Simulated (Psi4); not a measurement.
# RbI (SMILES [Rb][I]) at HF/STO-3G

Aim: the vertical singlet–triplet gap of RbI at HF/STO-3G, from 2 runs. 

Program for the calculation: Psi4 1.11.

2 further runs of the same task are left out: 2 set aside as unsound or not needed.

## Step 1: The structure to begin with

The species is RbI (2 atoms), meant as a singlet with charge 0. As SMILES, `[Rb][I]`. Geometry: the measured bond length.

Bond lengths: Rb1–I2 3.177 Å.

## Step 2: A single-point energy at HF/STO-3G

input.dat reads:

```
memory 1600 mb

molecule {
  0 1
  Rb     0.000000     0.000000     0.000000
  I      0.000000     0.000000     3.176879
  symmetry c1
  no_reorient
  no_com
}

set {
  basis STO-3G
  puream true
  e_convergence 1e-09
  d_convergence 1e-08
  scf_type pk
}

result, w = energy('scf', return_wfn=True)
oeprop(w, 'MAYER_INDICES', 'QUADRUPOLE', 'WIBERG_LOWDIN_INDICES', title='SCF')
```

On the command line:

```
$ psi4 -n 1 input.dat output.dat
```

output.dat:

```text
[...]
  Running in c1 symmetry.
[...]
  Nuclear repulsion =  326.646532689431979
[...]
  Multiplicity = 1
[...]
  Nalpha       = 45
  Nbeta        = 45
[...]
    Number of basis functions: 49
[...]
   @RHF iter   1: -9758.42736460540982   -1.85371e+00   2.35094e-03 ADIIS/DIIS
[...]
   @RHF iter   8: -9758.45049898442630   -5.45697e-12   2.22970e-09 DIIS
[...]
    Orbital Energies [Eh]
    ---------------------
    Doubly Occupied:
       1A   -1164.166094     2A   -545.455520     3A   -176.909699
       4A   -168.191378     5A   -168.191156     6A   -168.191156
       7A    -73.101173     8A    -67.304963     9A    -67.304963
      10A    -67.304724    11A    -35.361379    12A    -32.297413
      13A    -32.296240    14A    -32.296240    15A    -23.113328
      16A    -23.113024    17A    -23.113024    18A    -23.112052
      19A    -23.112052    20A    -11.547656    21A     -9.120463
      22A     -9.120463    23A     -9.119033    24A     -6.317607
      25A     -4.922163    26A     -4.917591    27A     -4.917591
      28A     -3.955860    29A     -3.955860    30A     -3.954563
      31A     -3.954563    32A     -3.954136    33A     -1.726382
      34A     -1.724916    35A     -1.724916    36A     -1.720951
[...]
  @RHF Final Energy: -9758.45049898442630
   => Energetics <=
    Nuclear Repulsion Energy =            326.6465326894319787
    One-Electron Energy =              -14156.0213670880912105
    Two-Electron Energy =                4070.9243354142345197
    Total Energy =                      -9758.4504989844244847
[...]
 Multipole Moments:
 ------------------------------------------------------------------------------------
     Multipole            Electronic (a.u.)      Nuclear  (a.u.)        Total (a.u.)
 ------------------------------------------------------------------------------------
 L = 1.  Multiply by 2.5417464519 to convert [e a0] to [Debye]
 Dipole X            :          0.0000000            0.0000000            0.0000000
 Dipole Y            :          0.0000000            0.0000000            0.0000000
 Dipole Z            :       -323.1093537          318.1818559           -4.9274978
 Magnitude           :                                                    4.9274978
 L = 2.  Multiply by 1.3450342976 to convert [e a0^2] to [Debye ang]
 Quadrupole XX       :        -32.4038933            0.0000000          -32.4038933
 Quadrupole XY       :          0.0000000            0.0000000            0.0000000
[...]
```

It took 3.6 s on 1 thread of Intel Xeon Platinum 8259CL at 2.50GHz (Skylake/Cascade Lake), shared host; peak memory 0.19 GiB.

## Step 3: The triplet, same level

job.inp reads:

```
memory 1600 mb

molecule {
  0 3
  Rb     0.000000     0.000000     0.000000
  I      0.000000     0.000000     3.176879
  units angstrom
  symmetry c1
}

set {
  basis STO-3G
  reference uhf
  puream true
  e_convergence 1e-09
  d_convergence 1e-08
  scf_type pk
  maxiter 100
}

energy('hf')
print_variables()
```

On the command line:

```
$ psi4 -i job.inp -o job.out -n 1
```

job.out:

```text
[...]
  Running in c1 symmetry.
[...]
  Nuclear repulsion =  326.646532689431979
[...]
  Multiplicity = 3
[...]
  Nalpha       = 46
  Nbeta        = 44
[...]
    Number of basis functions: 49
[...]
   @UHF iter   1: -9758.24497677346699   -1.67132e+00   1.59874e-03 ADIIS/DIIS
[...]
   @UHF iter   8: -9758.25101098520281    9.09495e-12   7.65352e-09 DIIS
[...]
   @S^2 Observed:                2.000930332E+00
[...]
    Orbital Energies [Eh]
    ---------------------
    Alpha Occupied:
       1A   -1164.437601     2A   -545.325076     3A   -177.177905
       4A   -168.461402     5A   -168.459174     6A   -168.459174
       7A    -72.977800     8A    -67.177339     9A    -67.177058
      10A    -67.177058    11A    -35.625219    12A    -32.565338
      13A    -32.558209    14A    -32.558209    15A    -23.379901
      16A    -23.378358    17A    -23.378358    18A    -23.373701
      19A    -23.373701    20A    -11.432973    21A     -8.999648
      22A     -8.998633    23A     -8.998633    24A     -6.570964
      25A     -5.189231    26A     -5.163848    27A     -5.163848
      28A     -3.832888    29A     -3.832832    30A     -3.832832
      31A     -3.832725    32A     -3.832725    33A     -1.988674
      34A     -1.982571    35A     -1.982571    36A     -1.964793
[...]
  @UHF Final Energy: -9758.25101098520281
   => Energetics <=
    Nuclear Repulsion Energy =            326.6465326894319787
    One-Electron Energy =              -14147.0565739218727686
    Two-Electron Energy =                4062.1590302472368421
    Total Energy =                      -9758.2510109852046298
  UHF NO Occupations:
  HONO-2 :   44  A 1.9998132
  HONO-1 :   45  A 1.0000000
[...]
 Multipole Moments:
 ------------------------------------------------------------------------------------
     Multipole            Electronic (a.u.)      Nuclear  (a.u.)        Total (a.u.)
 ------------------------------------------------------------------------------------
 L = 1.  Multiply by 2.5417464519 to convert [e a0] to [Debye]
 Dipole X            :         -0.0000000            0.0000000           -0.0000000
 Dipole Y            :          0.0000000            0.0000000            0.0000000
 Dipole Z            :          5.9896479           -5.5307992            0.4588487
 Magnitude           :                                                    0.4588487
[...]
```

Run time: 3.6 s. Hardware: 1 thread of Intel Xeon Platinum 8259CL at 2.50GHz (Skylake/Cascade Lake), shared host; peak memory 0.19 GiB.

## Step 4: Outcome

At HF/STO-3G:

| quantity | value |
| --- | --- |
| singlet: total energy | -9758.45050 Eh |
| singlet: dipole moment | 12.52 D |
| singlet: HOMO energy | -3.56 eV |
| singlet: LUMO energy | 6.74 eV |
| singlet: HOMO–LUMO gap | 10.30 eV |
| triplet: total energy | -9758.25101 Eh |
| triplet: dipole moment | 1.17 D |
| triplet: ⟨S²⟩ | 2.001 |
| vertical energy of the triplet above the singlet | 5.428 eV |

**Reading.** At this shape the triplet lies 5.43 eV (125 kcal/mol) above the singlet. In a minimal basis such a difference can be off by several eV, whatever the method. Relativity is left out (singlet) although the molecule holds a heavy atom. Relativity is left out (triplet) although the molecule holds a heavy atom.
